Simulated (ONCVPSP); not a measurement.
# Zr: generating and testing an ONCV potential

Aim: build the potential from the settings below, then test how well it stands in for the atom: other configurations, scattering, ghost states and the plane-wave cutoff that it needs.

Method: ONCVPSP 4.0.1.1 (patched build), PBE, scalar-relativistic.

**1. Settings**

Typed settings, in words:

```json
{
 "element": "zirconium (Zr, Z = 40)",
 "type": "optimised norm-conserving Vanderbilt (ONCV)",
 "frozen core": "[Kr]",
 "valence charge": "4",
 "reference configuration": "4d2 5s2",
 "partial waves": "5s: rc 3.50 bohr, ncon 4, nbas 7, qcut 1.6 1/bohr, 1 projector; p scattering state at 0.25 Ha: rc 2.95 bohr, ncon 4, nbas 8, qcut 2.5 1/bohr, 1 projector; 4d: rc 2.05 bohr, ncon 4, nbas 7, qcut 4.4 1/bohr, 2 projectors, debl 2.7 Ha",
 "local potential": "polynomial inside 1.40 bohr (lpopt 5, dvloc0 0 Ha)",
 "core correction": "Teter function, fcfact 3, rcfact 1.05"
}
```

The outer shells as boxes (Hund's rule for the drawing; the calculation is spin-unpolarised):

```
[Kr] core
4d [↑ ][↑ ][  ][  ][  ]
5s [↑↓]
```

The nodes and maxima of the atom's own shells, from an earlier all-electron run, set the scale for the radii.

All-electron outer shells of the reference configuration (PBE, scalar-relativistic, ld1.x):

| shell | level (eV) | outermost node (bohr) | outermost maximum (bohr) |
| --- | --- | --- | --- |
| 4p | -32.46 | 0.56 | 1.17 |
| 5s | -4.44 | 1.47 | 3.15 |
| 4d | -3.60 | 0.58 | 1.59 |
| 5p | -1.47 | 1.70 | 4.15 |

**2. Generation**

The input, Zr.dat:

```
# ATOM AND REFERENCE CONFIGURATION
# atsym  z   nc   nv     iexc    psfile
  Zr 40.00    8    2        4      upf
#
#   n    l    f
    1    0    2.00
    2    0    2.00
    2    1    6.00
    3    0    2.00
    3    1    6.00
    3    2   10.00
    4    0    2.00
    4    1    6.00
    4    2    2.00
    5    0    2.00
#
# PSEUDOPOTENTIAL AND OPTIMIZATION
# lmax
    2
#
#   l,   rc,      ep,       ncon, nbas, qcut
    0    3.50    0.00    4    7    1.60
    1    2.95    0.25    4    8    2.50
    2    2.05    0.00    4    7    4.40
#
# LOCAL POTENTIAL
# lloc, lpopt,  rc(5),   dvloc0
    4    5    1.40    0.00
#
# VANDERBILT-KLEINMAN-BYLANDER PROJECTORs
# l, nproj, debl
    0    1    1.10
    1    1    3.00
    2    2    2.70
#
# MODEL CORE CHARGE
# icmod, fcfact, rcfact
    3    3.00    1.05
#
# LOG DERIVATIVE ANALYSIS
# epsh1, epsh2, depsh
   -2.00    5.00    0.02
#
# OUTPUT GRID
# rlmax, drl
    6.00    0.01
#
# TEST CONFIGURATIONS
# ncnf
    4
# nvcnf
#   n    l    f
    2
    4    2    2.00
    5    0    1.00
#
    2
    4    2    2.00
    5    0    0.00
#
    2
    4    2    1.00
    5    0    0.00
#
    3
    4    2    1.00
    5    0    2.00
    5    1    1.00
#
```

The run is started by

```bash
$ oncvpsp.x < Zr.dat > Zr.out
```

Output in Zr.out (without the consistency checks and plot data):

```text
ONCVPSP  (Optimized Norm-Conservinng Vanderbilt PSeudopotential)
scalar-relativistic version 4.0.1.1, modified

#   n    l    f        energy (Ha)
    1    0    2.00    -6.5506183E+02
    2    0    2.00    -9.0765108E+01
    2    1    6.00    -8.0938731E+01
    3    0    2.00    -1.4875042E+01
    3    1    6.00    -1.1673703E+01
    3    2   10.00    -6.4203814E+00
    4    0    2.00    -2.0030206E+00
    4    1    6.00    -1.1929449E+00
    4    2    2.00    -1.3226204E-01
    5    0    2.00    -1.6314901E-01

Reference configufation results
  iterations    22
  all-electron total energy (Ha)   -3.59853098D+03

Begin loop to  construct optimized pseudo wave functions
and semi-local pseudopoentials for all angular momenta

Calculating optimized projector #   1

 for l=   0

    Fraction of norm inside rc  0.485605
    Optimizing pswf for qcut=   1.60 a_B^-1,  ecut=   1.28 Ha
    Residual kinetic energy error=  5.28D-03 Ha

    Energy error per electron        Cutoff
         Ha          eV             Ha
         0.01000     0.27211        0.91
         0.00100     0.02721        4.16
         0.00010     0.00272        8.93
         0.00001     0.00027       11.28

WARNING wellstate: moderately localized bound state found for n= 5 l=  1
WARNING scattering state with energy  0.05000000
WARNING will be used for the first projector

   Wellstate for l =  1  n =  5
     eigenvalue =   0.0500
     asymptotic potential =   0.5500
     half-point radius =  5.1754

Calculating optimized projector #   1

 for l=   1

    Fraction of norm inside rc  0.271209
    Optimizing pswf for qcut=   2.50 a_B^-1,  ecut=   3.12 Ha
    Residual kinetic energy error=  5.41D-04 Ha

    Energy error per electron        Cutoff
         Ha          eV             Ha
         0.01000     0.27211        1.08
         0.00100     0.02721        2.33
         0.00010     0.00272       19.89
         0.00001     0.00027       24.51

   Wellstate for l =  2  n =  6
     eigenvalue =   2.5677
     asymptotic potential =   3.0677
     half-point radius =  3.5627

Calculating optimized projector #   1

 for l=   2

    Fraction of norm inside rc  0.502464
    Optimizing pswf for qcut=   4.39 a_B^-1,  ecut=   9.65 Ha
    Residual kinetic energy error=  6.54D-03 Ha

    Energy error per electron        Cutoff
         Ha          eV             Ha
         0.01000     0.27211        9.02
         0.00100     0.02721       23.80
         0.00010     0.00272       39.14
         0.00001     0.00027       45.59

Calculating optimized projector #   2

 for l=   2

    Fraction of norm inside rc  0.171983
    Optimizing pswf for qcut=   4.39 a_B^-1,  ecut=   9.65 Ha
    Residual kinetic energy error=  4.89D-02 Ha

    Energy error per electron        Cutoff
         Ha          eV             Ha
         0.01000     0.27211       12.49
         0.00100     0.02721       26.17
         0.00010     0.00272       47.96
         0.00001     0.00027       55.07

Construct Vanderbilt / Kleinmman-Bylander projectors

B matrix Hermiticity error, ll=   2
   1   2   -1.6556E-04

  Orthonormal projector coefficients  3.6275E+00 -2.9607E+00

Model core correction analysis
  based on d2Exc/dn_idn_j

d2excae - all-electron derivatives

   -1.900749D-02   -1.276904D-02
   -1.276576D-02   -2.559398D-02

d2excps - pseudofunction derivatives with no core correction

   -4.493455D-02   -1.676059D-02
   -1.676147D-02   -2.598068D-02

rms 2nd derivative error    1.326895E-02

rmatch, rhocmatch    2.2255    0.2258

Teter function model core charge with specified parameters

d2excps - pseudofunction derivatives with core correction

   -3.742216D-02   -1.587991D-02
   -1.587748D-02   -2.614715D-02

rms 2nd derivative error    9.470564E-03

Pseudoatom total energy   -2.805018

Diagnostic tests using Vanderbilt-Kleinman-Bylander pseudopotentials
  1 or more projectors used as specified by nproj input data

   l    rcore       rmatch      e in        delta e   norm test  slope test

   0   3.5065140   3.6129794  -0.1631490  -0.0000003   0.9999998   1.0000043

   1   2.9657335   3.0557796   0.0500000   0.0000011   1.0000006   1.0000006

   2   2.0589950   2.1215106  -0.1322620   0.0000001   1.0000289   1.0000288
   2   2.0589950   2.1215106   2.5677380   0.0000473   1.0001353   1.0001353

 Testing for bound ghosts
   n   l    E NL Schr. Eq   E Basis Diag.   E Cutoff

       0                       -3.676210     10.20  WARNING - GHOST(-)
   1   0       -0.163149       -0.162718     10.20

       1                       -1.394289     24.98  WARNING - GHOST(-)
   2   1       -0.054169       -0.041533     24.98

   3   2       -0.132262       -0.127018     60.76

 Testing for highly-localized positive-energy ghosts
       l    <radius>/rc     E Basis Diag.   E Cutoff

Test configuration 0

   n   l     f        eae           eps        diff
   1   0  2.0000 -655.06182565
   2   0  2.0000  -90.76510844
   2   1  6.0000  -80.93873135
   3   0  2.0000  -14.87504184
   3   1  6.0000  -11.67370344
   3   2 10.0000   -6.42038136
   4   0  2.0000   -2.00302059
   4   1  6.0000   -1.19294487
   4   2  2.0000   -0.13226204   -0.13226189    1.48D-07
   5   0  2.0000   -0.16314901   -0.16314927   -2.58D-07

    Total energies and differences
      AE_ref= -3.59853098D+03  AE_tst= -3.59853098D+03  dif=  0.00D+00
      PS_ref= -2.80501813D+00  PS_tst= -2.80501813D+00  dif= -3.55D-15
      PSP excitation error=  3.55D-15

Test configuration 1

   n   l     f        eae           eps        diff
   1   0  2.0000 -655.30965741
   2   0  2.0000  -91.01055422
   2   1  6.0000  -81.18433961
   3   0  2.0000  -15.12067150
   3   1  6.0000  -11.91930684
   3   2 10.0000   -6.66581313
   4   0  2.0000   -2.24831199
   4   1  6.0000   -1.43842228
   4   2  2.0000   -0.36685036   -0.36629494    5.55D-04
   5   0  1.0000   -0.36546398   -0.36428800    1.18D-03

    Total energies and differences
      AE_ref= -3.59853098D+03  AE_tst= -3.59826868D+03  dif=  2.62D-01
      PS_ref= -2.80501813D+00  PS_tst= -2.54305036D+00  dif=  2.62D-01
      PSP excitation error=  3.28D-04

Test configuration 2

   n   l     f        eae           eps        diff
   1   0  2.0000 -655.60251622
   2   0  2.0000  -91.30033187
   2   1  6.0000  -81.47432123
   3   0  2.0000  -15.41027674
   3   1  6.0000  -12.20886567
   3   2 10.0000   -6.95516886
   4   0  2.0000   -2.53524430
   4   1  6.0000   -1.72426830
   4   2  2.0000   -0.63575278   -0.63359904    2.15D-03

    Total energies and differences
      AE_ref= -3.59853098D+03  AE_tst= -3.59779313D+03  dif=  7.38D-01
      PS_ref= -2.80501813D+00  PS_tst= -2.07144430D+00  dif=  7.34D-01
      PSP excitation error=  4.27D-03

Test configuration 3

psatom: WARNING lschvkbb convergence error n,l,iter=   1   0  47
ea(ii),et,emin,emax -7.734984E-01 -7.900305E-01 -7.900305E-01 -7.900305E-01
run_config: WARNING for fully non-local PS atom, stg. 1
 WARNING no output for configuration 4

Test configuration 4

   n   l     f        eae           eps        diff
   1   0  2.0000 -655.21095158
   2   0  2.0000  -90.92266450
   2   1  6.0000  -81.09561774
   3   0  2.0000  -15.02995805
   3   1  6.0000  -11.82862673
   3   2 10.0000   -6.57598310
   4   0  2.0000   -2.14718130
   4   1  6.0000   -1.32977250
   4   2  1.0000   -0.23272599   -0.23151458    1.21D-03
   5   0  2.0000   -0.21578468   -0.21621231   -4.28D-04
   5   1  1.0000   -0.08832568   -0.08695408    1.37D-03

    Total energies and differences
      AE_ref= -3.59853098D+03  AE_tst= -3.59842061D+03  dif=  1.10D-01
      PS_ref= -2.80501813D+00  PS_tst= -2.69455648D+00  dif=  1.10D-01
      PSP excitation error= -9.16D-05
```

It took 3.2 s on 1 thread of Neoverse-V2, shared host.

The projector energies used in the p channel were 0.050 Ha; the program set a typed value aside.

Partial waves on a coarse radial grid (AE all-electron, PS pseudo):

| r (bohr) | 4d AE | 4d PS |
| --- | --- | --- |
| 0.175 | -0.2233 | 0.0056 |
| 0.350 | -0.2794 | 0.0402 |
| 0.525 | -0.0804 | 0.1161 |
| 0.700 | 0.1677 | 0.2307 |
| 0.875 | 0.3770 | 0.3741 |
| 1.050 | 0.5269 | 0.5229 |
| 1.225 | 0.6202 | 0.6402 |
| 1.400 | 0.6680 | 0.6979 |
| 1.575 | 0.6831 | 0.7019 |
| 1.750 | 0.6761 | 0.6811 |
| 1.925 | 0.6553 | 0.6555 |
| 2.100 | 0.6262 | 0.6261 |
| 2.275 | 0.5927 | 0.5927 |
| 2.450 | 0.5575 | 0.5575 |
| 2.625 | 0.5221 | 0.5221 |
| 2.800 | 0.4874 | 0.4874 |
| 2.975 | 0.4539 | 0.4539 |
| 3.150 | 0.4217 | 0.4217 |
| 3.325 | 0.3911 | 0.3911 |
| 3.500 | 0.3621 | 0.3621 |
| 3.675 | 0.3347 | 0.3346 |
| 3.850 | 0.3088 | 0.3088 |
| 4.025 | 0.2846 | 0.2846 |
| 4.200 | 0.2619 | 0.2619 |
| 4.375 | 0.2407 | 0.2407 |
| 4.550 | 0.2210 | 0.2210 |

Densities times 4π (e/bohr³); a dash where the program caps the true core:

| r (bohr) | pseudo valence | true core | model core |
| --- | --- | --- | --- |
| 0.175 | 0.02488 | – | 0.6654 |
| 0.525 | 0.1286 | – | 0.577 |
| 0.875 | 0.4074 | – | 0.4321 |
| 1.225 | 0.5956 | – | 0.2771 |
| 1.575 | 0.4518 | 1.991 | 0.1498 |
| 1.925 | 0.295 | 0.6349 | 0.06663 |
| 2.275 | 0.2105 | 0.1901 | 0.02334 |
| 2.625 | 0.16 | 0.05592 | 0.005927 |
| 2.975 | 0.1215 | 0.01648 | 0.0008954 |
| 3.325 | 0.08853 | 0.004885 | 3.484e-05 |
| 3.675 | 0.06235 | 0.001459 | 7.898e-06 |
| 4.025 | 0.04289 | 0.0004384 | 1.227e-05 |
| 4.375 | 0.02895 | 0.0001324 | 2.404e-06 |

**3. Transferability, from the output's test configurations**

1 test gave no usable energy difference (4d1 5s0).

The tests as a table, with energies relative to 4d2 5s2.

```csv
valence configuration,charge,ΔE all-electron (eV),error AE − PS (meV)
4d2 5s1,+1,7.137,+8.9
4d2 5s0,+2,20.078,+116
4d1 5s2 5p1,0,3.003,-2.5
```

**4. Scattering by logarithmic derivatives**

Taken from the files of the generation run. The phase is arctan(r·R′/R) of the radial function R, unwrapped, with energies in Ha. A pole is an energy at which the radial function vanishes at the test radius. The pseudo phase is shifted by a multiple of π to meet the all-electron one at the reference energy. Levels narrower than the energy grid can be missing from the poles. The last column is the largest difference on the grid between −0.5 and +0.5 Ha.

| channel | radius (bohr) | reference (Ha) | poles AE | poles PS | window around the reference with phases within 0.05 rad (Ha) | largest difference near zero (rad) |
| --- | --- | --- | --- | --- | --- | --- |
| s | 3.55 | -0.16 | 0.34, 2.68 | 0.26, 0.96, 3.43 | below 0.3 | 0.080 |
| p | 3.00 | 0.05 | -1.16, 1.35, 4.96 | -1.38, 1.01, 3.38 | -0.8 to 0.7 | 0.027 |
| d | 2.08 | -0.13 | 0.76 | 0.76 | the whole range | 0.000 |

Phases (rad) along the scan:

| E (Ha) | s AE | s PS | d AE | d PS |
| --- | --- | --- | --- | --- |
| -1.98 | 1.410 | 1.388 | 1.212 | 1.212 |
| -1.62 | 1.361 | 1.358 | 1.142 | 1.142 |
| -1.26 | 1.313 | 1.310 | 1.020 | 1.020 |
| -0.90 | 1.218 | 1.212 | 0.754 | 0.755 |
| -0.54 | 0.892 | 0.879 | 0.029 | 0.030 |
| -0.18 | -0.917 | -0.917 | -0.932 | -0.932 |
| 0.18 | -1.484 | -1.507 | -1.328 | -1.327 |
| 0.54 | -1.655 | -2.434 | -1.502 | -1.502 |
| 0.90 | -1.864 | -4.684 | -1.611 | -1.610 |
| 1.26 | -3.174 | -4.822 | -1.702 | -1.702 |
| 1.62 | -4.421 | -5.046 | -1.805 | -1.805 |
| 1.98 | -4.593 | -6.768 | -1.959 | -1.958 |
| 2.34 | -4.666 | -7.613 | -2.277 | -2.277 |
| 2.70 | -4.715 | -7.748 | -3.096 | -3.096 |
| 3.06 | -4.760 | -7.810 | -3.964 | -3.962 |
| 3.42 | -4.822 | -7.853 | -4.301 | -4.299 |
| 3.78 | -4.957 | -7.894 | -4.449 | -4.446 |
| 4.14 | -6.021 | -7.949 | -4.532 | -4.528 |
| 4.50 | -7.563 | -8.071 | -4.586 | -4.582 |
| 4.86 | -7.724 | -9.112 | -4.626 | -4.620 |

**5. Plane-wave cutoff and ghosts**

Read off the output, the cutoffs (Ha) at which the residual kinetic energy of the hardest occupied pseudo-wave falls to 1 and 0.1 mHa per electron: 24 Ha and 39 Ha.

The program's own ghost test: GHOST(-) flagged for s at -100.0 eV, p at -37.9 eV; no localised positive-energy state flagged.

Cutoff (Ha) at which the first wave of each channel reaches a given error (Ha per electron):

| error | s | p | d |
| --- | --- | --- | --- |
| 1.0e-02 | 0.9 | 1.1 | 9.0 |
| 3.2e-03 | 1.7 | 1.6 | 11.6 |
| 1.0e-03 | 4.2 | 2.3 | 23.8 |
| 3.2e-04 | 8.0 | 8.3 | 35.4 |
| 1.0e-04 | 8.9 | 19.9 | 39.1 |
| 3.2e-05 | 9.9 | 22.6 | 42.3 |
| 1.0e-05 | 11.3 | 24.5 | 45.6 |

**6. Results**

| quantity | value |
| --- | --- |
| cutoffs for 1 and 0.1 mHa per electron, occupied waves | 24 Ha and 39 Ha |
| bound ghosts | s at -100.03 eV, p at -37.94 eV |
| GHOST(+) flags | none at low energy |
| largest test error (AE − PS) | +116 meV, for 4d2 5s0 (1 test unsolved) |
| largest phase difference near zero energy, channels read | 0.080 rad |
| rms error of d²Exc/dn², without and with the model core | 13.27 and 9.47 mHa |
| projector energies reset by the program | p: 0.050 Ha |

What this shows: A bound ghost (s, p) makes it unfit for use: electrons can fall into a state that the atom doesn't have. By total energies transferability is poor: the largest error is 116 meV on 20.1 eV, for 4d2 5s0. Of the tests 1 gave no usable energy difference, which is a warning in itself. It counts as of middling hardness, with 24 Ha needed at the looser tolerance. At the looser tolerance the 4d wave is the slowest; 5s needs 4 Ha. Near zero energy the largest phase difference among the channels read is 0.08 rad, in the s channel (at the energies tabulated). The pseudo curves have a pole with no partner nearby in the atom's: s at 0.96 Ha. At positive energy that is a spurious or a displaced resonance. These are tests on the free atom; a crystal test is still owed.
